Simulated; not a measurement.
# NaHf6: from a guess to a relaxed structure, part 2 of 3

The task: take a trial cell of NaHf6 to zero force and stress.

DFT PBE, scalar-relativistic, plane waves, PAW. The steps go on from the part before.

## (4) Full relaxation

The end of the coarse run is made exact in the group found at a tolerance of 0.06 Å and reduced to its primitive cell.

input.yaml reads:

```yaml
crystal:
  lattice:
    - [7.0256916046, 0.0, 0.0]
    - [0.0, 7.0256916046, 0.0]
    - [0.0, 0.0, 7.0256916046]
  atoms:
    - { symbol: Na, position: [0.5, 0.5, 0.5] }
    - { symbol: Hf, position: [0.0, 0.0, 0.2864523329] }
    - { symbol: Hf, position: [0.0, 0.0, 0.7135476671] }
    - { symbol: Hf, position: [0.2864523329, 0.0, 0.0] }
    - { symbol: Hf, position: [0.7135476671, 0.0, 0.0] }
    - { symbol: Hf, position: [0.0, 0.2864523329, 0.0] }
    - { symbol: Hf, position: [0.0, 0.7135476671, 0.0] }
basis:
  ecutwfc: 420
kpoints:
  mp_grid: { grid: [6, 6, 6] }
hamiltonian:
  xc: pbe
scf:
  occupations: { method: gaussian, width: 0.1 }
output:
  forces: true
  stress: true
  eigenvalues: true
relax:
  adjacent_minimum: "off"
  f_tol: 0.01
  max_steps: 80
  cell: { stress_tol: 0.05 }
```

The run is started by

```sh
> dft run input.yaml --threads 1 --pin off --max-ram 2048MiB --backend cpu --events-out ev --progress --plain --runs-dir out
```

What it wrote:

```text
Warning: RAYON_NUM_THREADS=1 ignored (pool sized by the plan → 1); use --threads N
Engine: dft, aarch64-unknown-linux-gnu
Pseudopotentials: kind: paw
Pseudopotential: Na, paw, valence charge 9, recommended cutoff 420 eV (normal), Na.paw
Pseudopotential: Hf, paw, valence charge 26, recommended cutoff 420 eV (normal), Hf.paw
Functional definition: PBE
  parameter kappa = 0.804
  parameter beta = 0.06672455060314922
  exchange = pbe_x(kappa = kappa, mu = beta*pi^2/3)
  correlation = pbe_c(beta = beta)
Crystal: 7 atoms, lattice volume = 346.791 Å³
Basis set: ecut = 420 eV, 6763 PW (Γ), exchange–correlation on 96×96×96 points (8 copies of the dense FFT grid, shifted against one another)
Bands: 99, of which v1, the nominal top of the filled ones, is band 83 counted from 1 (82 counted from 0)
Symmetry: 48 space group operations
Space group: Pm-3m (ITA 221), of the structure as read, at distance tolerance 7.0e-5 Å
k-points: 20 of 216
Non-local potential: Na, projectors of the file, l = 0: 3, l = 1: 2, l = 2: 1
Non-local potential: Hf, projectors of the file, l = 0: 3, l = 1: 2, l = 2: 2, l = 3: 3
PAW form: soft (Blöchl's): semilocal exchange-correlation on the pseudo side does not see the compensation charge
PAW one-centre angular grid: Na, 110 points (default); XC on 64 Gauss nodes
PAW one-centre angular grid: Hf, 590 points (default); XC on 64 Gauss nodes
Initial density: superposition of atomic densities (neutral atoms: chi_scale 0, normalization atom), corrected by the library's trained network
Initial wavefunctions: pseudopotential atomic-orbital guess
Functional: x = pbe(κ = 0.804, μ = 0.2195149727645171), c = pbe(β = 0.06672455060314922)
SCF iter   1: F=—  HF=-95801.433121 eV  |F-HF|=—  |Δ(HF+E_count)|=         —  Δρ=9.01e-3  dr2=9.78e-1  ethr=1.77e-3  ⟨swp⟩=4.4  Hψ=6073  notcnv=0
preconditioner: auto → LDOS  [metal: Δε(μ)=0.053 eV  Ē_g=11.913 eV  σ=0.100 eV  W_gap=0.29  n_scr=80 (ndim 8)  ℏωp=21.4 eV  f_vac=0.383  D(μ)=8.84/eV (n_scr^D=56)  β→1.0]
SCF iter   2: F=—  HF=-95801.332602 eV  |F-HF|=—  |Δ(HF+E_count)|=   1.01e-1  Δρ=7.15e-3  dr2=5.41e-1  ethr=5.93e-4  ⟨swp⟩=3.0  Hψ=3895  notcnv=0  defer=123
SCF iter   3: F=—  HF=-95801.272791 eV  |F-HF|=—  |Δ(HF+E_count)|=   5.98e-2  Δρ=2.48e-3  dr2=7.59e-2  ethr=3.28e-4  ⟨swp⟩=2.7  Hψ=3590  notcnv=0  defer=123
SCF iter   4: F=—  HF=-95801.263491 eV  |F-HF|=—  |Δ(HF+E_count)|=   9.30e-3  Δρ=5.85e-4  dr2=4.57e-3  ethr=4.60e-5  ⟨swp⟩=2.0  Hψ=3207  notcnv=0  defer=126
SCF iter   5: F=—  HF=-95801.264344 eV  |F-HF|=—  |Δ(HF+E_count)|=   8.53e-4  Δρ=2.23e-4  dr2=3.57e-4  ethr=2.77e-6  ⟨swp⟩=2.1  Hψ=3116  notcnv=0  defer=126
SCF iter   6: F=—  HF=-95801.264310 eV  |F-HF|=—  |Δ(HF+E_count)|=   3.45e-5  Δρ=1.09e-4  dr2=4.96e-5  ethr=2.17e-7  ⟨swp⟩=2.0  Hψ=3397  notcnv=0  defer=126
SCF iter   7: F=—  HF=-95801.264800 eV  |F-HF|=—  |Δ(HF+E_count)|=   4.90e-4  Δρ=3.43e-5  dr2=8.12e-6  ethr=3.01e-8  ⟨swp⟩=2.0  Hψ=3084  notcnv=0  defer=126
SCF iter   8: F=—  HF=-95801.264805 eV  |F-HF|=—  |Δ(HF+E_count)|=   4.86e-6  Δρ=1.01e-5  dr2=8.75e-7  ethr=4.92e-9  ⟨swp⟩=2.0  Hψ=2124  notcnv=0  defer=126
SCF iter   9: F=-95801.264806 eV  HF=-95801.264806 eV  |F-HF|=1.65e-8  |Δ(HF+E_count)|=   6.75e-7  Δρ=3.28e-6  dr2=6.49e-8  ethr=6.06e-11  ⟨swp⟩=10.3  Hψ=9656  notcnv=0
SCF 1 converged in 9 iterations: F = -95801.264806 eV  dr2 = 6.49e-8
relax step   1: F+E_penalty+E_count = -95801.26480598 eV  Δ(F+E_penalty+E_count) = +0.000e0 eV  max|allowed force component| = 8.718e-3 eV/Å  Δτ_max = 0.0000 Å  P = +0.323 GPa  Ω = 346.791 Å³  (9 SCF iters, dr2 threshold 1.00e-7 eV, accepted)
Crystal: 7 atoms, lattice volume = 351.450 Å³
Basis set: ecut = 420 eV, 6931 PW (Γ), exchange–correlation on 96×96×96 points (8 copies of the dense FFT grid, shifted against one another)
Initial density: handed on by an earlier stage of this run
Initial wavefunctions: those handed on with the density
iter 1 solved again at ethr=2.41e-6 eV; its pass at ethr=3.10e-3 eV (dr2=3.98e-3 eV) is discarded
SCF iter   1: F=—  HF=-95801.271473 eV  |F-HF|=—  |Δ(HF+E_count)|=         —  Δρ=6.04e-4  dr2=3.90e-3  ethr=2.41e-6  ⟨swp⟩=2.0  Hψ=8320  notcnv=0
preconditioner: auto → LDOS  [metal: Δε(μ)=0.024 eV  Ē_g=16.653 eV  σ=0.100 eV  W_gap=0.13  n_scr=80 (ndim 8)  ℏωp=24.3 eV  f_vac=0.416  D(μ)=10.06/eV (n_scr^D=80)  β→1.0]
SCF iter   2: F=—  HF=-95801.270757 eV  |F-HF|=—  |Δ(HF+E_count)|=   7.16e-4  Δρ=3.47e-4  dr2=7.44e-4  ethr=2.36e-6  ⟨swp⟩=2.0  Hψ=3441  notcnv=0
SCF iter   3: F=—  HF=-95801.270696 eV  |F-HF|=—  |Δ(HF+E_count)|=   6.13e-5  Δρ=1.58e-4  dr2=2.75e-4  ethr=4.51e-7  ⟨swp⟩=2.0  Hψ=3517  notcnv=0
SCF iter   4: F=—  HF=-95801.270628 eV  |F-HF|=—  |Δ(HF+E_count)|=   6.83e-5  Δρ=5.87e-5  dr2=5.45e-5  ethr=1.67e-7  ⟨swp⟩=2.0  Hψ=3171  notcnv=0
SCF iter   5: F=—  HF=-95801.271136 eV  |F-HF|=—  |Δ(HF+E_count)|=   5.08e-4  Δρ=2.11e-5  dr2=3.75e-6  ethr=3.30e-8  ⟨swp⟩=2.0  Hψ=3100  notcnv=0
SCF iter   6: F=—  HF=-95801.271135 eV  |F-HF|=—  |Δ(HF+E_count)|=   3.46e-7  Δρ=1.11e-5  dr2=1.04e-6  ethr=2.28e-9  ⟨swp⟩=2.0  Hψ=3631  notcnv=0
SCF iter   7: F=-95801.271136 eV  HF=-95801.271136 eV  |F-HF|=7.91e-8  |Δ(HF+E_count)|=   1.87e-7  Δρ=4.13e-6  dr2=7.17e-8  ethr=1.58e-10  ⟨swp⟩=3.8  Hψ=7754  notcnv=0
SCF 2 converged in 7 iterations: F = -95801.271136 eV  dr2 = 7.17e-8
relax step   2: F+E_penalty+E_count = -95801.27113567 eV  Δ(F+E_penalty+E_count) = -6.330e-3 eV  max|allowed force component| = 2.444e-2 eV/Å  Δτ_max = 0.0054 Å  P = +0.112 GPa  Ω = 351.450 Å³  energy of the carried Pulay correction = -4.928e-4 eV  (7 SCF iters, dr2 threshold 2.61e-7 eV, accepted)
Crystal: 7 atoms, lattice volume = 355.287 Å³
Basis set: ecut = 420 eV, 6979 PW (Γ), exchange–correlation on 96×96×96 points (8 copies of the dense FFT grid, shifted against one another)
iter 1 solved again at ethr=1.34e-6 eV; its pass at ethr=3.10e-3 eV (dr2=2.21e-3 eV) is discarded
SCF iter   1: F=—  HF=-95801.271621 eV  |F-HF|=—  |Δ(HF+E_count)|=         —  Δρ=8.20e-4  dr2=2.42e-3  ethr=1.34e-6  ⟨swp⟩=2.0  Hψ=8365  notcnv=0
preconditioner: auto → LDOS  [metal: Δε(μ)=0.028 eV  Ē_g=16.658 eV  σ=0.100 eV  W_gap=0.16  n_scr=80 (ndim 8)  ℏωp=24.2 eV  f_vac=0.419  D(μ)=9.83/eV (n_scr^D=80)  β→1.0]
SCF iter   2: F=—  HF=-95801.271293 eV  |F-HF|=—  |Δ(HF+E_count)|=   3.28e-4  Δρ=4.59e-4  dr2=1.55e-3  ethr=1.34e-6  ⟨swp⟩=2.0  Hψ=3640  notcnv=0
SCF iter   3: F=—  HF=-95801.271015 eV  |F-HF|=—  |Δ(HF+E_count)|=   2.78e-4  Δρ=1.16e-4  dr2=7.93e-5  ethr=9.37e-7  ⟨swp⟩=2.0  Hψ=3499  notcnv=0
SCF iter   4: F=—  HF=-95801.271113 eV  |F-HF|=—  |Δ(HF+E_count)|=   9.87e-5  Δρ=4.00e-5  dr2=1.47e-5  ethr=4.81e-8  ⟨swp⟩=2.0  Hψ=3496  notcnv=0
SCF iter   5: F=—  HF=-95801.271448 eV  |F-HF|=—  |Δ(HF+E_count)|=   3.34e-4  Δρ=1.91e-5  dr2=3.85e-6  ethr=8.91e-9  ⟨swp⟩=2.0  Hψ=3028  notcnv=0
SCF iter   6: F=—  HF=-95801.271448 eV  |F-HF|=—  |Δ(HF+E_count)|=   1.65e-7  Δρ=6.57e-6  dr2=4.77e-7  ethr=2.33e-9  ⟨swp⟩=2.0  Hψ=3076  notcnv=0
SCF iter   7: F=—  HF=-95801.271448 eV  |F-HF|=—  |Δ(HF+E_count)|=   6.61e-8  Δρ=2.34e-6  dr2=6.16e-8  ethr=2.89e-10  ⟨swp⟩=2.0  Hψ=3091  notcnv=0
SCF iter   8: F=-95801.271448 eV  HF=-95801.271448 eV  |F-HF|=5.14e-9  |Δ(HF+E_count)|=   2.87e-8  Δρ=9.63e-7  dr2=3.78e-9  ethr=2.26e-11  ⟨swp⟩=4.4  Hψ=6814  notcnv=0
SCF 3 converged in 8 iterations: F = -95801.271448 eV  dr2 = 3.78e-9
relax step   3: F+E_penalty+E_count = -95801.27144776 eV  Δ(F+E_penalty+E_count) = -3.121e-4 eV  max|allowed force component| = 8.910e-2 eV/Å  Δτ_max = 0.0096 Å  P = +0.106 GPa  Ω = 355.287 Å³  energy of the carried Pulay correction = -8.937e-4 eV  (8 SCF iters, dr2 threshold 3.73e-8 eV, accepted)
[... 10 lines left out ...]
relax step   4: F+E_penalty+E_count = -95801.27237399 eV  Δ(F+E_penalty+E_count) = -9.262e-4 eV  max|allowed force component| = 1.111e-2 eV/Å  Δτ_max = 0.0038 Å  P = -0.027 GPa  Ω = 355.497 Å³  energy of the carried Pulay correction = -9.155e-4 eV  (6 SCF iters, dr2 threshold 4.96e-7 eV, accepted)
[... 10 lines left out ...]
relax step   5: F+E_penalty+E_count = -95801.27243675 eV  Δ(F+E_penalty+E_count) = -6.276e-5 eV  max|allowed force component| = 8.700e-4 eV/Å  Δτ_max = 0.0001 Å  P = -0.001 GPa  Ω = 355.188 Å³  energy of the carried Pulay correction = -8.833e-4 eV  (6 SCF iters, dr2 threshold 7.72e-9 eV, accepted)
Initial wavefunctions: pseudopotential atomic-orbital guess (no wavefunctions were taken with the density)
iter 1 solved again at ethr=3.58e-8 eV; its pass at ethr=3.10e-3 eV (dr2=5.91e-5 eV) is discarded
SCF iter   1: F=—  HF=-95801.270571 eV  |F-HF|=—  |Δ(HF+E_count)|=         —  Δρ=9.92e-5  dr2=2.64e-6  ethr=3.58e-8  ⟨swp⟩=4.0  Hψ=12036  notcnv=0
preconditioner: auto → LDOS  [metal: Δε(μ)=0.026 eV  Ē_g=16.649 eV  σ=0.100 eV  W_gap=0.14  n_scr=80 (ndim 8)  ℏωp=24.2 eV  f_vac=0.418  D(μ)=9.90/eV (n_scr^D=80)  β→1.0]
SCF iter   2: F=—  HF=-95801.273312 eV  |F-HF|=—  |Δ(HF+E_count)|=   2.74e-3  Δρ=1.86e-5  dr2=1.07e-6  ethr=1.60e-9  ⟨swp⟩=3.0  Hψ=4103  notcnv=0
SCF iter   3: F=—  HF=-95801.273310 eV  |F-HF|=—  |Δ(HF+E_count)|=   1.62e-6  Δρ=7.92e-6  dr2=4.93e-7  ethr=6.48e-10  ⟨swp⟩=3.0  Hψ=3796  notcnv=0
SCF iter   4: F=—  HF=-95801.273309 eV  |F-HF|=—  |Δ(HF+E_count)|=   1.28e-6  Δρ=2.97e-6  dr2=7.79e-8  ethr=2.99e-10  ⟨swp⟩=2.0  Hψ=3480  notcnv=0
SCF iter   5: F=—  HF=-95801.273310 eV  |F-HF|=—  |Δ(HF+E_count)|=   1.05e-6  Δρ=1.70e-6  dr2=3.97e-8  ethr=4.72e-11  ⟨swp⟩=2.0  Hψ=3274  notcnv=0
SCF iter   6: F=—  HF=-95801.273310 eV  |F-HF|=—  |Δ(HF+E_count)|=   3.46e-8  Δρ=5.18e-7  dr2=2.12e-9  ethr=2.41e-11  ⟨swp⟩=2.0  Hψ=3309  notcnv=0
SCF iter   7: F=—  HF=-95801.273310 eV  |F-HF|=—  |Δ(HF+E_count)|=   3.59e-9  Δρ=1.72e-7  dr2=2.18e-10  ethr=1.28e-12  ⟨swp⟩=2.0  Hψ=3524  notcnv=0
SCF iter   8: F=-95801.273310 eV  HF=-95801.273310 eV  |F-HF|=1.31e-10  |Δ(HF+E_count)|=  8.73e-11  Δρ=6.56e-8  dr2=4.22e-11  ethr=1.00e-12  ⟨swp⟩=5.2  Hψ=6464  notcnv=0
SCF 6 converged in 8 iterations: F = -95801.273310 eV  dr2 = 4.22e-11
relax step   6: F+E_penalty+E_count = -95801.27330995 eV  Δ(F+E_penalty+E_count) = -8.732e-4 eV  max|allowed force component| = 2.913e-4 eV/Å  Δτ_max = 0.0000 Å  P = -0.002 GPa  Ω = 355.188 Å³  stress off target by 1.53e-3 GPa  SCF on the basis re-selected at this cell (its energy is not comparable with the rows above)  (8 SCF iters)
basis re-selected at this cell: Δ(F+E_penalty+E_count) = -8.732e-4 eV, ΔP = -0.001 GPa vs the last step (what re-selecting the basis moved, of the pressure what is left beyond the Pulay correction that the steps carried, after the strain that the cell walked since its last selection, with what the two solves' SCF thresholds leave and, on support functions, any second-order correction that the steps lacked; it is no measure of the basis error at this ecutwfc). This SCF's stress stands 1.53e-3 GPa from its target on what of the cell is left free (relax.cell.stress_tol is 5.00e-2 GPa) and its largest allowed force component is 2.91e-4 eV/Å (relax.f_tol is 1.00e-2 eV/Å): within both
SCF converged after 8 iterations
Free energy (F): -95801.273310 eV
Harris-Foulkes:  -95801.273310 eV  (|F-HF|=1.31e-10)
Internal energy: -95801.223802 eV  (E = F + TS)
E sigma→0 (E₀):  -95801.248556 eV
Entropy (-TS):   -0.049508 eV (-7.073 meV/atom)
Fermi energy:    5.911734 eV
--- Per-component energies (eV) ---
  E_band       = -2157.382373
  E_kinetic    = 2676.971352
  E_local      = -61548.956657  (includes V_loc(G=0)·N_el)
  E_nonlocal   = -7349.234376
  E_hartree    = 28612.765368
  E_xc         = -1834.384403
  E_vxc        = -1639.289527  (∫ρ·V_xc dr)
  E_paw        = -41834.695565  (= ΣΔE_a)
  E_vpaw       = 8477.594892  (= ΣTr[D̂ρ^β])
  E_aug_tail   = -0.000029  (compensation charges beyond the density's cutoff)
  E_ewald      = -14523.689492
  E_smearing   = -0.049508  (= −TS)
  E_closure    = 0.000000  (closes the sum)
  Σ components = -95801.273310   (vs F -95801.273310, Δ=0.00e0)
--- Forces (eV/Å), atoms counted from 1 ---
  atom   1  Na    -0.00000000     0.00000000    -0.00000000
  atom   2  Hf     0.00000000    -0.00000000     0.00029133
  atom   3  Hf    -0.00000000     0.00000000    -0.00029133
  atom   4  Hf     0.00029133    -0.00000000     0.00000000
  atom   5  Hf    -0.00029133     0.00000000    -0.00000000
  atom   6  Hf    -0.00000000     0.00029133    -0.00000000
  atom   7  Hf     0.00000000    -0.00029133     0.00000000
  max |Σ_I F_I| component: 1.39e-17 eV/Å
--- Stress (GPa, compression-positive) ---
       -0.001533      -0.000000       0.000000
       -0.000000      -0.001533      -0.000000
        0.000000      -0.000000      -0.001533
  P = ⅓ Tr σ = -0.0015 GPa (-0.015 kbar)
--- Band table (eV; the first three rows and the last of 20) ---
  k-point 0: bands = ["-56.0203", "-55.9284", "-55.9284", "-55.9284", "-55.9087", "-55.9087", "-47.8198", "-25.3845", "-24.9516", "-24.9516", "-24.9516", "-24.9142", "-24.9142", "-24.9142", "-24.5957", "-24.5957", "-24.5957", "-24.5177", "-24.5177", "-24.3292", "-24.3292", "-24.3292", "-24.2488", "-24.2488", "-24.2488", "-19.7260", "-19.7260", "-19.7260", "-5.9888", "-5.9647", "-5.9647", "-5.9647", "-5.9624", "-5.9624", "-5.9583", "-5.9583", "-5.9583", "-5.9510", "-5.9480", "-5.9480", "-5.9480", "-5.9437", "-5.9437", "-5.9437", "-5.9408", "-5.9408", "-5.9408", "-5.9268", "-5.9268", "-5.9268", "-5.9264", "-5.9264", "-5.9264", "-5.9133", "-5.9133", "-5.9051", "-5.9051", "-5.9051", "-5.8997", "-5.8997", "-5.8997", "-5.8919", "-5.8919", "-5.8919", "-5.8808", "-5.8808", "-5.8739", "-5.8738", "-5.8738", "-5.8738", "0.8123", "3.6217", "4.3675", "4.3675", "4.3675", "4.4136", "4.4136", "5.3737", "5.5366", "5.5366", "5.5366", "5.8375", "5.8375", "5.8375", "6.2792", "6.2792", "6.8095", "6.8095", "6.8095", "7.0104", "7.3358", "7.3358", "7.3358", "8.0621", "8.0621", "8.0621", "8.9918", "9.5854", "9.5854"]
  k-point 1: bands = ["-56.0191", "-55.9339", "-55.9284", "-55.9284", "-55.9087", "-55.9044", "-47.8198", "-25.3697", "-24.9827", "-24.9501", "-24.9501", "-24.9174", "-24.9174", "-24.9142", "-24.5957", "-24.5915", "-24.5915", "-24.5177", "-24.4950", "-24.3335", "-24.3335", "-24.3292", "-24.2553", "-24.2470", "-24.2470", "-19.7260", "-19.7260", "-19.7260", "-5.9873", "-5.9659", "-5.9659", "-5.9645", "-5.9620", "-5.9618", "-5.9581", "-5.9577", "-5.9577", "-5.9515", "-5.9486", "-5.9482", "-5.9482", "-5.9460", "-5.9460", "-5.9437", "-5.9409", "-5.9383", "-5.9383", "-5.9268", "-5.9265", "-5.9265", "-5.9264", "-5.9249", "-5.9249", "-5.9209", "-5.9131", "-5.9050", "-5.9050", "-5.8999", "-5.8999", "-5.8998", "-5.8986", "-5.8927", "-5.8912", "-5.8912", "-5.8816", "-5.8808", "-5.8754", "-5.8754", "-5.8738", "-5.8733", "0.8951", "3.6772", "3.7898", "4.3905", "4.3905", "4.4526", "4.8719", "5.3163", "5.4497", "5.4497", "5.5842", "5.6172", "5.9161", "5.9161", "6.2964", "6.3415", "6.7731", "6.7731", "6.7919", "7.1662", "7.2404", "7.2857", "7.2857", "8.1522", "8.1961", "8.1961", "8.7041", "9.4560", "9.5831"]
  k-point 2: bands = ["-56.0165", "-55.9421", "-55.9284", "-55.9284", "-55.9087", "-55.8987", "-47.8198", "-25.3334", "-25.0470", "-24.9457", "-24.9457", "-24.9249", "-24.9249", "-24.9142", "-24.5957", "-24.5831", "-24.5831", "-24.5177", "-24.4512", "-24.3419", "-24.3419", "-24.3292", "-24.2714", "-24.2438", "-24.2438", "-19.7260", "-19.7260", "-19.7260", "-5.9841", "-5.9680", "-5.9680", "-5.9642", "-5.9611", "-5.9604", "-5.9575", "-5.9568", "-5.9568", "-5.9524", "-5.9500", "-5.9494", "-5.9494", "-5.9471", "-5.9471", "-5.9437", "-5.9409", "-5.9364", "-5.9364", "-5.9314", "-5.9270", "-5.9267", "-5.9267", "-5.9264", "-5.9210", "-5.9210", "-5.9126", "-5.9048", "-5.9048", "-5.9006", "-5.9006", "-5.8961", "-5.8948", "-5.8941", "-5.8889", "-5.8889", "-5.8836", "-5.8808", "-5.8795", "-5.8795", "-5.8738", "-5.8722", "1.0945", "3.2148", "3.8328", "4.4428", "4.4428", "4.5383", "5.1051", "5.2408", "5.3056", "5.3056", "5.3248", "5.6403", "6.0838", "6.0838", "6.3562", "6.5009", "6.6184", "6.6184", "6.7487", "6.8348", "7.2447", "7.2447", "7.4837", "8.2298", "8.3741", "8.5220", "8.5220", "9.4437", "9.4437"]
  k-point 19: bands = ["-56.0032", "-55.9457", "-55.9457", "-55.9457", "-55.8912", "-55.8912", "-47.8198", "-25.0981", "-25.0705", "-25.0705", "-25.0705", "-24.9457", "-24.9457", "-24.9457", "-24.5623", "-24.5623", "-24.5623", "-24.4087", "-24.4087", "-24.4087", "-24.3638", "-24.3638", "-24.3638", "-24.1945", "-24.1945", "-19.7260", "-19.7260", "-19.7260", "-5.9731", "-5.9731", "-5.9731", "-5.9596", "-5.9576", "-5.9576", "-5.9576", "-5.9565", "-5.9529", "-5.9529", "-5.9529", "-5.9510", "-5.9510", "-5.9490", "-5.9490", "-5.9490", "-5.9374", "-5.9374", "-5.9374", "-5.9272", "-5.9272", "-5.9272", "-5.9223", "-5.9223", "-5.9223", "-5.9185", "-5.9185", "-5.9185", "-5.8968", "-5.8968", "-5.8968", "-5.8959", "-5.8959", "-5.8959", "-5.8871", "-5.8871", "-5.8847", "-5.8847", "-5.8826", "-5.8826", "-5.8826", "-5.8675", "2.5072", "3.0899", "3.0899", "3.0899", "4.5145", "4.7657", "4.8915", "4.8915", "4.8915", "5.9328", "5.9328", "6.0283", "6.0283", "6.0283", "6.4425", "6.4425", "6.4425", "6.8630", "6.8630", "6.8630", "7.3359", "7.3359", "7.3359", "7.5250", "7.7829", "7.7829", "7.7829", "9.1121", "9.1121"]
--- Relaxed structure (5 steps of the walk, 5 accepted, 1 SCFs on fresh bases) ---
  F+E_penalty+E_count = -95801.27330995 eV   max|allowed force component| = 2.913e-4 eV/Å   (the final SCF, on the basis selected at the relaxed cell)
  cell:  # Å, volume = 355.1879 Å³
    - [7.081947461611768, -5.858036914177842e-34, 5.216060266048763e-34]
    - [-1.099385009921047e-33, 7.081947461611768, -2.5679065925163143e-34]
    - [8.024708101613482e-36, -2.5679065925163143e-34, 7.081947461611768]
  atoms:
    - { symbol: Na, position: [0.5000000000000001, 0.5000000000000001, 0.5000000000000001] }
    - { symbol: Hf, position: [-2.292748880707365e-19, -2.3809315299653403e-19, 0.2848588378057953] }
    - { symbol: Hf, position: [-2.292748880707365e-19, -2.38093152996534e-19, 0.7151411621942046] }
    - { symbol: Hf, position: [0.2848588378057953, -2.380931529965343e-19, -1.234557089611658e-19] }
    - { symbol: Hf, position: [0.7151411621942046, -2.3809315299653375e-19, -1.234557089611658e-19] }
    - { symbol: Hf, position: [-2.2927488807073624e-19, 0.2848588378057953, -1.234557089611658e-19] }
    - { symbol: Hf, position: [-2.2927488807073677e-19, 0.7151411621942046, -1.2345570896116582e-19] }
```

Wall time 3.3 min (1 thread of Arm Neoverse V2, shared host); peak memory 0.83 GiB.

The steps of the relaxation:

| step | energy from step 1 (eV/cell) | largest force component (eV/Å) | pressure (GPa) | volume (Å³) |
| --- | --- | --- | --- | --- |
| 1 | 0.0000 | 0.0087 | 0.32 | 346.79 |
| 2 | -0.0063 | 0.0244 | 0.11 | 351.45 |
| 3 | -0.0066 | 0.0891 | 0.11 | 355.29 |
| 4 | -0.0076 | 0.0111 | -0.03 | 355.50 |
| 5 | -0.0076 | 0.0009 | 0.00 | 355.19 |
| 6 | -0.0085 | 0.0003 | 0.00 | 355.19 |

Step 1 is the start. Step 6 repeats the geometry before it on a plane-wave basis chosen anew for that cell, so its energy need not be comparable with the rows above.

|  | before | after | change |
| --- | --- | --- | --- |
| a (Å) | 7.026 | 7.082 | +0.8 % |
| b (Å) | 7.026 | 7.082 | +0.8 % |
| c (Å) | 7.026 | 7.082 | +0.8 % |
| volume (Å³/atom) | 49.54 | 50.74 | +2.4 % |
| shortest distance (Å) | 2.846 | 2.853 | +0.2 % |
| space group (0.01 Å) | Pm-3m | Pm-3m | same |

Forces and stress were held to the start's 48 operations: a distortion of lower symmetry was not tested.

[end of part 2 of 3]
